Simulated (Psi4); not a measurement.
# A workflow on Si2H4OF2 (SMILES O[SiH](F)[SiH2]F), part 2 of 2

Psi4 1.11.

## (3) Vibrational wavenumbers at TPSSh-D3(BJ)/def2-SVP (density fitting) (run 2)

Input file f2h4osi2.xyz:

```xyz
9
F2H4OSi2
O      0.769024     1.755513    -0.444400
Si     0.977923     0.109157    -0.437228
F      0.980103    -0.486792    -1.958050
Si    -0.888936    -0.777648     0.678403
F     -2.073524     0.291870     0.273826
H     -0.143257     2.060858    -0.564861
H      2.312816    -0.152446     0.141247
H     -1.316155    -2.136375     0.256858
H     -0.733771    -0.746965     2.158036
```

Input file run.py:

```python
import psi4

psi4.set_memory(1600000000)
psi4.set_num_threads(1)
psi4.set_output_file('f2h4osi2.out', False)

with open('f2h4osi2.xyz') as f:
    atoms = ''.join(f.readlines()[2:])
molecule = psi4.geometry('0 1\n' + atoms + '')

psi4.set_options({
    'basis': 'def2-SVP',
    'reference': 'rks',
    't': 900.0,
    'rotational_symmetry_number': 1,
})

e = psi4.frequency("tpssh-d3bj")
print(f'tpssh-d3bj energy: {e:.10f} Eh')
for k in ('ZPVE', 'ENTHALPY', 'GIBBS FREE ENERGY'):
    print(f'{k}: {psi4.variable(k):.8f} Eh')
```

Launch:

```
$ python run.py
```

f2h4osi2.out:

```text
Psi4 1.11 release

         ----------------------------------------------------------
                                   FINDIF
         ----------------------------------------------------------

  Using finite-differences of gradients to determine vibrational frequencies and
  normal modes. Resulting frequencies are only valid at stationary points.
    Generating geometries for use with 3-point formula.
    Displacement size will be 5.00e-03.
    Number of atoms is 9.
    Number of irreps is 1.
    Number of SALCs is 24.
    Translations projected? 1. Rotations projected? 0.
    Index of SALCs per irrep:
      1 :  0  1  2  3  4  5  6  7  8  9  10  11  12  13  14  15  16  17  18  19  20  21  22  23
    Number of SALCs per irrep:
      Irrep 1: 24
    Number of geometries (including reference) is 49.
    Number of displacements per irrep:
      Irrep 1: 48
 49 displacements needed ...

  //>>>>>>>>>>>>>>>>>>>>>>>>>>>>>>>>>>>//
  //    FiniteDifference Computations  //
  //<<<<<<<<<<<<<<<<<<<<<<<<<<<<<<<<<<<//

    -----------------------------------------------------------------------
                               Psi4 1.11 release

    h
    h
    h

    -----------------------------------------------------------------------

    Memory:     1.5 GiB
    Threads:    1
                ecpint, einsums, f̶o̶r̶t̶e̶, gauxc, gcp, g̶d̶m̶a̶, geometric, g̶p̶u̶_̶d̶f̶c̶c̶,
                i̶n̶t̶e̶g̶r̶a̶t̶o̶r̶x̶x̶, i̶p̶i̶, libefp, m̶d̶i̶, m̶p̶2̶d̶, m̶r̶c̶c̶, ooo,
                o̶p̶e̶n̶f̶e̶r̶m̶i̶o̶n̶p̶s̶i̶4̶, pcmsolver, p̶s̶i̶4̶f̶o̶c̶k̶c̶i̶, p̶s̶i̶x̶a̶s̶,
                p̶y̶e̶i̶n̶s̶u̶m̶s̶, r̶e̶s̶p̶, s̶i̶m̶i̶n̶t̶, s̶n̶s̶m̶p̶2̶,
                v̶2̶r̶d̶m̶_̶c̶a̶s̶s̶c̶f̶

gradient() will perform analytic gradient computation.

   => Loading Basis Set <=

    Name: DEF2-SVP
    Role: ORBITAL
    Keyword: BASIS

   => TPSSH-D3(BJ): Empirical Dispersion <=

        s6 =       1.000000
        s8 =       2.238200
        a1 =       0.452900
        a2 =       4.655000

         ---------------------------------------------------------
                                   SCF
                              RKS Reference
                        1 Threads,   1525 MiB Core
         ---------------------------------------------------------

  ==> Geometry <==

    Molecular point group: c1
    Full point group: C1

    Geometry (in Bohr), charge = 0, multiplicity = 1:

       Center              X                  Y                   Z               Mass
    ------------   -----------------  -----------------  -----------------  -----------------
         O            1.550446576593     3.239659223661    -0.336569044222    15.994914619570
         SI           1.945208474475     0.128497278657    -0.323015928450    27.976926534650
         F            1.949328077428    -0.997683116084    -3.196952994021    18.998403162730
[... 5 lines of this table left out ...]
         H           -1.289424396115    -1.489338831322     4.581322254810     1.007825032230

  Running in c1 symmetry.

  Rotational constants: A =      0.14855  B =      0.06407  C =      0.05547 [cm^-1]
  Rotational constants: A =   4453.39904  B =   1920.78471  C =   1662.83722 [MHz]
  Nuclear repulsion =  306.844731501070328

  Charge       = 0
  Multiplicity = 1
  Electrons    = 58
  Nalpha       = 29
  Nbeta        = 29

  ==> Algorithm <==

  SCF Algorithm Type is DF.
  DIIS enabled.
  MOM disabled.
  Fractional occupation disabled.
  Guess Type is SAD.
  Energy threshold   = 1.00e-08
  Density threshold  = 1.00e-08
  Integral threshold = 1.00e-12

  ==> Primary Basis <==

  Basis Set: DEF2-SVP
    Blend: DEF2-SVP
    Number of shells: 46
    Number of basis functions: 98
    Number of Cartesian functions: 103
    Spherical Harmonics?: true
    Max angular momentum: 2

  ==> DFT Potential <==

   => LibXC <=

    Version 7.1.2

   => Composite Functional: TPSSH-D3BJ2B <=

    TPSSh-d3bj2b Hyb-GGA Exchange-Correlation Functional

    Deriv               =              1
    GGA                 =           TRUE
    Meta                =           TRUE

    Exchange Hybrid     =           TRUE
    MP2 Hybrid          =          FALSE

   => Exchange Functionals <=

    0.9000   Tao, Perdew, Staroverov & Scuseria

   => Exact (HF) Exchange <=

    0.1000               HF

   => Correlation Functionals <=

    1.0000   Tao, Perdew, Staroverov & Scuseria

   => LibXC Density Thresholds  <==

    XC_HYB_MGGA_XC_TPSSH:  1.00E-15

   => Molecular Quadrature <=

    Radial Scheme          =       TREUTLER
    Pruning Scheme         =           NONE
    Nuclear Scheme         =       TREUTLER

    Blocking Scheme        =         OCTREE
    BS radius alpha        =              1
    Pruning alpha          =              1
    Radial Points          =             75
    Spherical Points       =            302
    Total Points           =         193974
    Total Blocks           =           1501
    Max Points             =            256
    Max Functions          =             95
    Weights Tolerance      =       1.00E-15

   => Loading Basis Set <=

    Name: (DEF2-SVP AUX)
    Role: JKFIT
    Keyword: DF_BASIS_SCF

  ==> Integral Setup <==

  DFHelper Memory: AOs need 0.042 GiB; user supplied 0.177 GiB.
  SCF_SUBTYPE=INCORE selected. In-core MEM_DF algorithm will be used.
  Using in-core AOs.

  ==> MemDFJK: Density-Fitted J/K Matrices <==

    J tasked:                   Yes
    K tasked:                   Yes
    wK tasked:                   No
    Memory [MiB]:               181
    Algorithm:                 Core
    Schwarz Cutoff:           1E-12
    Mask sparsity (%):       5.7893
    Fitting Condition:        1E-10

   => Auxiliary Basis Set <=

[... 28 lines left out ...]
                           Total Energy        Delta E     RMS |[F,P]|
[... 2 lines left out ...]
   @DF-RKS iter   1:  -855.87222224744858   -4.61403e-01   7.82232e-03 ADIIS/DIIS
[... 1 line left out ...]
   @DF-RKS iter   3:  -856.07197531481108   -7.78560e-01   1.41711e-03 ADIIS/DIIS
[... 1 line left out ...]
   @DF-RKS iter   5:  -856.08124931133136   -2.19527e-03   2.21149e-04 ADIIS/DIIS
[... 1 line left out ...]
   @DF-RKS iter   7:  -856.08145343811179   -2.98556e-06   8.68045e-06 DIIS
[... 1 line left out ...]
   @DF-RKS iter   9:  -856.08145371622913   -3.81459e-08   5.53245e-07 DIIS
[... 1 line left out ...]
   @DF-RKS iter  11:  -856.08145371788839   -2.04636e-11   1.45591e-08 DIIS
[... 1 line left out ...]
  Energy and wave function converged.
[... 31 lines left out ...]
  @DF-RKS Final Energy:  -856.08145371788964
[... 4 lines left out ...]
    One-Electron Energy =               -1798.4234213373933926
[... 1 line left out ...]
    DFT Exchange-Correlation Energy =     -65.9515238024216757
[... 1 line left out ...]
    VV10 Nonlocal Energy =                  0.0000000000000000
[... 15 lines left out ...]
 Dipole X            :         -1.3368071            1.2475966           -0.0892105
[... 1 line left out ...]
 Dipole Z            :         -3.4847641            3.9677507            0.4829866
[... 168 lines left out ...]
    Weights Tolerance      =       1.00E-15
[... 21 lines left out ...]
   @DF-RKS iter SAD:  -855.41069294622787   -8.55411e+02   0.00000e+00
[... 1 line left out ...]
   @DF-RKS iter   2:  -855.29289894535509    5.79306e-01   1.43736e-02 ADIIS/DIIS
[... 1 line left out ...]
   @DF-RKS iter   4:  -856.07904918719555   -7.08363e-03   8.56434e-04 ADIIS/DIIS
[... 1 line left out ...]
   @DF-RKS iter   6:  -856.08145000887191   -2.01355e-04   2.45516e-05 DIIS
[... 1 line left out ...]
   @DF-RKS iter   8:  -856.08145324205009   -2.40484e-07   3.29150e-06 DIIS
[... 1 line left out ...]
   @DF-RKS iter  10:  -856.08145328194144   -1.63914e-09   6.41278e-08 DIIS
[... 1 line left out ...]
   @DF-RKS iter  12:  -856.08145328196315   -7.95808e-13   2.88915e-09 DIIS
[... 7 lines left out ...]
    Final Occupation by Irrep:
[... 9 lines left out ...]
    Nuclear Repulsion Energy =            306.8409956310838425
[... 1 line left out ...]
    Two-Electron Energy =                 701.4516957670745114
[... 1 line left out ...]
    Empirical Dispersion Energy =          -0.0078939210270932
[... 1 line left out ...]
    Total Energy =                       -856.0814532819631495
[... 15 lines left out ...]
 Dipole Y            :          0.6060899           -0.8149024           -0.2088125
[... 43 lines left out ...]
    Weights Tolerance      =       1.00E-15
[... 31 lines left out ...]
gradient() will perform analytic gradient computation.

  ==> Geometry <==

    Molecular point group: c1
    Full point group: C1

    Geometry (in Bohr), charge = 0, multiplicity = 1:

       Center              X                  Y                   Z               Mass
    ------------   -----------------  -----------------  -----------------  -----------------
         O            1.550446576593     3.239659223661    -0.336569044222    15.994914619570
         SI           1.945208474475     0.128497278657    -0.323015928450    27.976926534650
         F            1.949328077428    -0.997683116084    -3.196952994021    18.998403162730
[... 5 lines of this table left out ...]
         H           -1.289424396115    -1.489338831322     4.583355556439     1.007825032230

  Running in c1 symmetry.

  Rotational constants: A =      0.14855  B =      0.06407  C =      0.05546 [cm^-1]
  Rotational constants: A =   4453.54193  B =   1920.74602  C =   1662.79562 [MHz]
  Nuclear repulsion =  306.844315778996986

  Charge       = 0
  Multiplicity = 1
  Electrons    = 58
  Nalpha       = 29
  Nbeta        = 29

   => Auxiliary Basis Set <=

  Basis Set: (DEF2-SVP AUX)
    Blend: DEF2-UNIVERSAL-JKFIT
    Number of shells: 175
    Number of basis functions: 559
    Number of Cartesian functions: 669
    Spherical Harmonics?: true
    Max angular momentum: 4

  Cached 100.0% of DFT collocation blocks in 0.940 [GiB].

  Minimum eigenvalue in the overlap matrix is 8.7665636890E-03.
  Reciprocal condition number of the overlap matrix is 2.0180106066E-03.
    Using symmetric orthogonalization.

  ==> Iterations <==

                           Total Energy        Delta E     RMS |[F,P]|

   @DF-RKS iter SAD:  -855.41083547379105   -8.55411e+02   0.00000e+00
   @DF-RKS iter   1:  -855.87222354035941   -4.61388e-01   7.82233e-03 ADIIS/DIIS
   @DF-RKS iter   2:  -855.29327500709871    5.78949e-01   1.43711e-02 ADIIS/DIIS
   @DF-RKS iter   3:  -856.07197091433522   -7.78696e-01   1.41740e-03 ADIIS/DIIS
   @DF-RKS iter   4:  -856.07905146462883   -7.08055e-03   8.55895e-04 ADIIS/DIIS
   @DF-RKS iter   5:  -856.08124830207373   -2.19684e-03   2.21126e-04 ADIIS/DIIS
   @DF-RKS iter   6:  -856.08144940432999   -2.01102e-04   2.45400e-05 DIIS
   @DF-RKS iter   7:  -856.08145239190594   -2.98758e-06   8.70445e-06 DIIS
   @DF-RKS iter   8:  -856.08145263294603   -2.41040e-07   3.29093e-06 DIIS
   @DF-RKS iter   9:  -856.08145267120949   -3.82635e-08   5.52741e-07 DIIS
   @DF-RKS iter  10:  -856.08145267284692   -1.63743e-09   6.40816e-08 DIIS
   @DF-RKS iter  11:  -856.08145267286704   -2.01226e-11   1.45278e-08 DIIS
   @DF-RKS iter  12:  -856.08145267286852   -1.47793e-12   2.88921e-09 DIIS
  Energy and wave function converged.

  ==> Post-Iterations <==

   Electrons on quadrature grid:
      Ntotal   =   57.9999646714 ; deviation = -3.533e-05

    Orbital Energies [Eh]
    ---------------------

    Doubly Occupied:

       1A    -66.040286     2A    -66.022156     3A    -24.599679
       4A    -24.594054     5A    -19.081262     6A     -5.275282
       7A     -5.262338     8A     -3.628760     9A     -3.626814
[... 6 lines of this table left out ...]
      28A     -0.326431    29A     -0.279887

    Virtual:

      30A     -0.041809    31A     -0.008862    32A      0.046645
      33A      0.053498    34A      0.070163    35A      0.103058
      36A      0.114414    37A      0.130661    38A      0.192598
[... 19 lines of this table left out ...]
      96A      3.482498    97A      3.509992    98A      3.688839

    Final Occupation by Irrep:
              A
    DOCC [    29 ]
    NA   [    29 ]
    NB   [    29 ]

  @DF-RKS Final Energy:  -856.08145267286852

   => Energetics <=

    Nuclear Repulsion Energy =            306.8443157789969860
    One-Electron Energy =               -1798.4222659412328085
    Two-Electron Energy =                 701.4559399423653758
    DFT Exchange-Correlation Energy =     -65.9515485766769700
    Empirical Dispersion Energy =          -0.0078938763212219
    VV10 Nonlocal Energy =                  0.0000000000000000
    Total Energy =                       -856.0814526728685223

Computation Completed

Properties will be evaluated at   0.000000,   0.000000,   0.000000 [a0]

Properties computed using the SCF density matrix

 Multipole Moments:

 ------------------------------------------------------------------------------------
     Multipole            Electronic (a.u.)      Nuclear  (a.u.)        Total (a.u.)
 ------------------------------------------------------------------------------------

 L = 1.  Multiply by 2.5417464519 to convert [e a0] to [Debye]
 Dipole X            :         -1.3368807            1.2475966           -0.0892841
 Dipole Y            :          0.6060193           -0.8149024           -0.2088831
 Dipole Z            :         -3.4850062            3.9677507            0.4827445
 Magnitude           :                                                    0.5335223

 ------------------------------------------------------------------------------------

	total time  =         18 seconds =       0.30 minutes

         ------------------------------------------------------------
                                   SCF GRAD
         ------------------------------------------------------------

  ==> Geometry <==

    Molecular point group: c1
    Full point group: C1

    Geometry (in Bohr), charge = 0, multiplicity = 1:

       Center              X                  Y                   Z               Mass
    ------------   -----------------  -----------------  -----------------  -----------------
         O            1.550446576593     3.239659223661    -0.336569044222    15.994914619570
         SI           1.945208474475     0.128497278657    -0.323015928450    27.976926534650
         F            1.949328077428    -0.997683116084    -3.196952994021    18.998403162730
[... 5 lines of this table left out ...]
         H           -1.289424396115    -1.489338831322     4.583355556439     1.007825032230

  Nuclear repulsion =  306.844315778996986

   => Molecular Quadrature <=

    Radial Scheme          =       TREUTLER
    Pruning Scheme         =           NONE
    Nuclear Scheme         =       TREUTLER

    Blocking Scheme        =         OCTREE
    BS radius alpha        =              1
    Pruning alpha          =              1
    Radial Points          =             75
    Spherical Points       =            302
    Total Points           =         193973
    Total Blocks           =           1502
    Max Points             =            256
    Max Functions          =             95
    Weights Tolerance      =       1.00E-15

  -Total Gradient:
     Atom            X                  Y                   Z
    ------   -----------------  -----------------  -----------------
       1        0.000024949327    -0.000093305680     0.000012325565
       2        0.000184293171     0.000042009168     0.000281112701
       3        0.000038902960    -0.000033047223     0.000026920359
[... 5 lines of this table left out ...]
       9        0.000041095799     0.000021492321     0.000413278083

	total time  =          4 seconds =       0.07 minutes

    Psi4 run time: 0:00:21.82

[set-up sections that repeat, and orbital energies of the middle runs, are left out above]
```

Run time: 16 min. Hardware: 1 thread of Intel Xeon Platinum 8259CL at 2.50GHz (Skylake/Cascade Lake), shared host.

Time ran out before the run finished.

## (4) Results

This closing draws on all 2 parts.

| quantity | value |
| --- | --- |
| run 1, TPSSh-D3(BJ)/def2-SVP: total energy at the end | -856.08145 Eh |
| run 1, TPSSh-D3(BJ)/def2-SVP: dipole moment | 1.36 D |
| run 1, TPSSh-D3(BJ)/def2-SVP: HOMO energy | -7.61 eV |
| run 1, TPSSh-D3(BJ)/def2-SVP: LUMO energy | -1.14 eV |
| run 1, TPSSh-D3(BJ)/def2-SVP: HOMO–LUMO gap | 6.48 eV |
| run 1, TPSSh-D3(BJ)/def2-SVP: dispersion energy | -20.73 kJ/mol |
| run 2, TPSSh-D3(BJ)/def2-SVP | no result (timeout) |

**Reading.** The optimisation (run 1, TPSSh-D3(BJ)/def2-SVP) took 11 steps and changed the energy by -0.052 eV. 1 of the 2 runs did not end normally.
